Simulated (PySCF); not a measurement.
# CH4ClGa: core binding energies at several levels of theory, part 2 of 2

PySCF 2.14.0. Atoms count from 0.

## 9. X-ray photoelectron lines: SCAN, X2C

The job: settings as JSON, then the geometry in Å.

```
{"job": {"kind": "xps", "basis": "def2-TZVP"}, "charge": 0, "multiplicity": 1}
C     -0.914516    -0.258300     0.054881
Ga     0.881430     0.486904    -0.104018
Cl     2.467633    -0.985320    -0.093975
H     -1.672002     0.383602    -0.416567
H     -1.165499    -0.358430     1.123472
H     -0.944335    -1.261717    -0.393443
H      1.383903     1.960655    -0.221664
```

Method: delta-SCF UKS SCAN, def2-TZVP on the ionised atom, pcseg-1 elsewhere, spin-free X2C.

Log:

```text
ground state, core basis on atom 0 (C), 96 functions
  cycle   1  E = -2441.68820097  |g| = 4.91e-01
  cycle   2  E = -2441.60716066  |g| = 7.04e-01
  cycle   3  E = -2441.75463601  |g| = 4.70e-02
  cycle   4  E = -2441.75554965  |g| = 1.23e-02
  cycle   5  E = -2441.75559728  |g| = 4.97e-03
  cycle   6  E = -2441.75560353  |g| = 1.95e-03
  cycle   7  E = -2441.75560300  |g| = 3.26e-04
  E(ground) = -2442.01853593 Eh
hole in C 1s of atom 0
  cycle   1  E = -2430.50660917  |g| = 1.46e+00
  cycle   2  E = -2429.91487574  |g| = 1.60e+00
  cycle   3  E = -2430.98454023  |g| = 3.88e-01
  cycle   4  E = -2431.03825942  |g| = 1.89e-01
  cycle   5  E = -2431.06248896  |g| = 4.71e-02
  cycle   6  E = -2431.06400085  |g| = 6.67e-03
  cycle   7  E = -2431.06403597  |g| = 2.19e-03
  cycle   8  E = -2431.06404025  |g| = 8.35e-04
  cycle   9  E = -2431.06404031  |g| = 3.57e-04
  E(ion) = -2431.32514896 Eh   <S^2> = 0.7665   hole on atom = 1.000   binding energy = 290.982 eV
ground state, core basis on atom 2 (Cl), 98 functions
  cycle   1  E = -2441.76410497  |g| = 4.48e-02
  cycle   2  E = -2441.76381264  |g| = 4.84e-02
  cycle   3  E = -2441.76447811  |g| = 1.30e-02
  cycle   4  E = -2441.76451000  |g| = 3.41e-03
  cycle   5  E = -2441.76451335  |g| = 2.93e-04
  E(ground) = -2442.01018570 Eh
hole in Cl 1s of atom 2
  cycle   1  E = -2336.57814019  |g| = 3.72e+00
  cycle   2  E = -2337.14551098  |g| = 1.60e+00
  cycle   3  E = -2337.58147452  |g| = 4.31e-01
  cycle   4  E = -2337.66493474  |g| = 1.61e-01
  cycle   5  E = -2337.67853088  |g| = 6.63e-02
  cycle   6  E = -2337.68122572  |g| = 8.71e-03
  cycle   7  E = -2337.68125935  |g| = 3.83e-03
  cycle   8  E = -2337.68126673  |g| = 6.34e-04
  cycle   9  E = -2337.68126605  |g| = 2.09e-04
  E(ion) = -2337.93918356 Eh   <S^2> = 0.7518   hole on atom = 1.000   binding energy = 2831.916 eV
hole in Cl 2p of atom 2
  cycle   1  E = -2433.71487219  |g| = 1.62e+00
  cycle   2  E = -2433.83262841  |g| = 1.05e+00
  cycle   3  E = -2434.15251183  |g| = 1.84e-01
  cycle   4  E = -2434.16532090  |g| = 1.18e-01
  cycle   5  E = -2434.17359609  |g| = 2.53e-02
  cycle   6  E = -2434.17403335  |g| = 4.00e-03
  cycle   7  E = -2434.17404451  |g| = 1.47e-03
  cycle   8  E = -2434.17404458  |g| = 4.19e-04
  E(ion) = -2434.42915890 Eh   <S^2> = 0.7514   hole on atom = 1.001   binding energy = 206.290 eV
  2p3/2 = 205.722 eV   2p1/2 = 207.343 eV
```

It took 6.8 s on 1 thread of Arm Neoverse V1, shared host; peak memory 0.44 GiB.

The holes in one table. −ε is the ground-state orbital energy:

```csv
hole,stands for,environment,ΔSCF (eV; 2p as the shell's mean),−ε (eV),⟨S²⟩
C1s on C0,C0,methyl carbon bonded to Ga,290.98,273.7,0.766
Cl1s on Cl2,Cl2,chlorine bonded to Ga,2831.92,2763.7,0.752
Cl2p on Cl2,Cl2,chlorine bonded to Ga,206.26,193.0,0.751
```

With the spin-orbit splitting: Cl2 2p3/2 205.72, 2p1/2 207.34 eV. The table gives each 2p level as the mean over the whole 2p shell (two parts 2p3/2, one part 2p1/2), which differs a little from the single hole in the log.

## 10. Core-electron binding energies: SCAN, non-relativistic

The job, as its differences from that of step 9:

```diff
@@ -1,2 +1,2 @@
-{"job": {"kind": "xps", "basis": "def2-TZVP"}, "charge": 0, "multiplicity": 1}
+{"job": {"kind": "xps", "x2c": false}, "charge": 0, "multiplicity": 1}
 C     -0.914516    -0.258300     0.054881
```

With the program's defaults for keys left out, this is: delta-SCF UKS SCAN, pcX-2 on the ionised atom, pcseg-1 elsewhere, non-relativistic.

Log:

```text
ground state, core basis on atom 0 (C), 110 functions
  cycle   1  E = -2425.27274845  |g| = 5.16e-01
  cycle   2  E = -2425.19022640  |g| = 7.24e-01
  cycle   3  E = -2425.34315316  |g| = 5.61e-02
  cycle   4  E = -2425.34429287  |g| = 1.35e-02
  cycle   5  E = -2425.34434490  |g| = 3.27e-03
  cycle   6  E = -2425.34434644  |g| = 2.46e-03
  cycle   7  E = -2425.34434709  |g| = 5.91e-04
  cycle   8  E = -2425.34434664  |g| = 7.57e-05
  E(ground) = -2425.60702637 Eh
hole in C 1s of atom 0
  cycle   1  E = -2414.09989545  |g| = 1.50e+00
  cycle   2  E = -2413.46418594  |g| = 1.77e+00
  cycle   3  E = -2414.62093560  |g| = 3.29e-01
  cycle   4  E = -2414.64803873  |g| = 1.92e-01
  cycle   5  E = -2414.67243231  |g| = 4.94e-02
  cycle   6  E = -2414.67392588  |g| = 6.95e-03
  cycle   7  E = -2414.67396075  |g| = 2.95e-03
  cycle   8  E = -2414.67396704  |g| = 8.51e-04
  cycle   9  E = -2414.67397051  |g| = 4.04e-04
  E(ion) = -2414.93516364 Eh   <S^2> = 0.7679   hole on atom = 1.000   binding energy = 290.396 eV
ground state, core basis on atom 2 (Cl), 121 functions
  cycle   1  E = -2425.36700810  |g| = 3.78e-02
  cycle   2  E = -2425.36694256  |g| = 3.16e-02
  cycle   3  E = -2425.36713902  |g| = 1.14e-02
  cycle   4  E = -2425.36717275  |g| = 3.87e-03
  cycle   5  E = -2425.36717363  |g| = 5.62e-04
  cycle   6  E = -2425.36717303  |g| = 9.99e-05
  E(ground) = -2425.61187333 Eh
hole in Cl 1s of atom 2
  cycle   1  E = -2320.57159909  |g| = 5.42e+00
  cycle   2  E = -2321.21056794  |g| = 2.06e+00
  cycle   3  E = -2321.65598222  |g| = 5.89e-01
  cycle   4  E = -2321.77907937  |g| = 2.18e-01
  cycle   5  E = -2321.80189881  |g| = 9.26e-02
  cycle   6  E = -2321.80650184  |g| = 2.20e-02
  cycle   7  E = -2321.80672625  |g| = 7.64e-03
  cycle   8  E = -2321.80675264  |g| = 1.96e-03
  cycle   9  E = -2321.80675438  |g| = 3.55e-04
  E(ion) = -2322.06200691 Eh   <S^2> = 0.7521   hole on atom = 1.000   binding energy = 2817.735 eV
hole in Cl 2p of atom 2
  cycle   1  E = -2417.32948165  |g| = 1.71e+00
  cycle   2  E = -2417.44869225  |g| = 1.17e+00
  cycle   3  E = -2417.77953834  |g| = 1.71e-01
  cycle   4  E = -2417.78666961  |g| = 1.24e-01
  cycle   5  E = -2417.79560522  |g| = 2.86e-02
  cycle   6  E = -2417.79609083  |g| = 6.99e-03
  cycle   7  E = -2417.79612895  |g| = 1.38e-03
  cycle   8  E = -2417.79612944  |g| = 2.88e-04
  E(ion) = -2418.05072638 Eh   <S^2> = 0.7516   hole on atom = 1.001   binding energy = 205.749 eV
  2p3/2 = 205.177 eV   2p1/2 = 206.803 eV
```

Wall time 7.4 s (1 thread of Arm Neoverse V1, shared host); peak memory 0.44 GiB.

Binding energies by hole, beside the orbital energy of the ground state; the difference holds orbital relaxation and, for a density functional, its self-interaction error:

```csv
hole,stands for,environment,ΔSCF (eV; 2p as the shell's mean),−ε (eV),⟨S²⟩
C1s on C0,C0,methyl carbon bonded to Ga,290.40,273.7,0.768
Cl1s on Cl2,Cl2,chlorine bonded to Ga,2817.74,2753.0,0.752
Cl2p on Cl2,Cl2,chlorine bonded to Ga,205.72,192.7,0.752
```

With the spin-orbit splitting: Cl2 2p3/2 205.18, 2p1/2 206.80 eV. The table gives each 2p level as the mean over the whole 2p shell (two parts 2p3/2, one part 2p1/2), which differs a little from the single hole in the log.

## 11. Outcome

This closing draws on all 2 parts.

| quantity | value |
| --- | --- |
| point group | C1 |
| rotational constants (main isotopes) | 13.35, 3.22, 2.64 GHz |
| C1s binding energies, SCAN/pcX-2 | C0 290.52 eV |
| Cl1s binding energies, SCAN/pcX-2 | Cl2 2827.76 eV |
| Cl2p binding energies, SCAN/pcX-2 | Cl2 205.70 eV |
| C1s binding energies, B3LYP/pcX-2 | C0 290.59 eV |
| Cl1s binding energies, B3LYP/pcX-2 | Cl2 2825.33 eV |
| Cl2p binding energies, B3LYP/pcX-2 | Cl2 205.33 eV |
| C1s binding energies, PBE0/pcX-2 | C0 290.05 eV |
| Cl1s binding energies, PBE0/pcX-2 | Cl2 2824.71 eV |
| Cl2p binding energies, PBE0/pcX-2 | Cl2 205.14 eV |
| C1s binding energies, PBE/pcX-2 | C0 289.69 eV |
| Cl1s binding energies, PBE/pcX-2 | Cl2 2823.26 eV |
| Cl2p binding energies, PBE/pcX-2 | Cl2 204.72 eV |
| C1s binding energies, HF/pcX-2 | C0 290.31 eV |
| Cl1s binding energies, HF/pcX-2 | Cl2 2828.72 eV |
| Cl2p binding energies, HF/pcX-2 | Cl2 205.18 eV |
| C1s binding energies, SCAN/pcX-1 | C0 290.54 eV |
| Cl1s binding energies, SCAN/pcX-1 | Cl2 2827.78 eV |
| Cl2p binding energies, SCAN/pcX-1 | Cl2 205.80 eV |
| C1s binding energies, SCAN/def2-TZVP | C0 290.98 eV |
| Cl1s binding energies, SCAN/def2-TZVP | Cl2 2831.92 eV |
| Cl2p binding energies, SCAN/def2-TZVP | Cl2 206.26 eV |
| C1s binding energies, SCAN/pcX-2, non-relativistic | C0 290.40 eV |
| Cl1s binding energies, SCAN/pcX-2, non-relativistic | Cl2 2817.74 eV |
| Cl2p binding energies, SCAN/pcX-2, non-relativistic | Cl2 205.72 eV |

**Reading.** Single values in the summary come from the first sound run of each kind (SCAN/pcX-2), which need not be the best level. The start of the PBE0/def2-SVP relaxation was shaken at random by about 0.01 Å, so part of the energy gained, and of the first lengths quoted, undoes that. Relaxing lowered the energy by 0.121 eV in 5 steps; the close pair that moved most is Ga1–Cl2, from 2.075 to 2.164 Å.
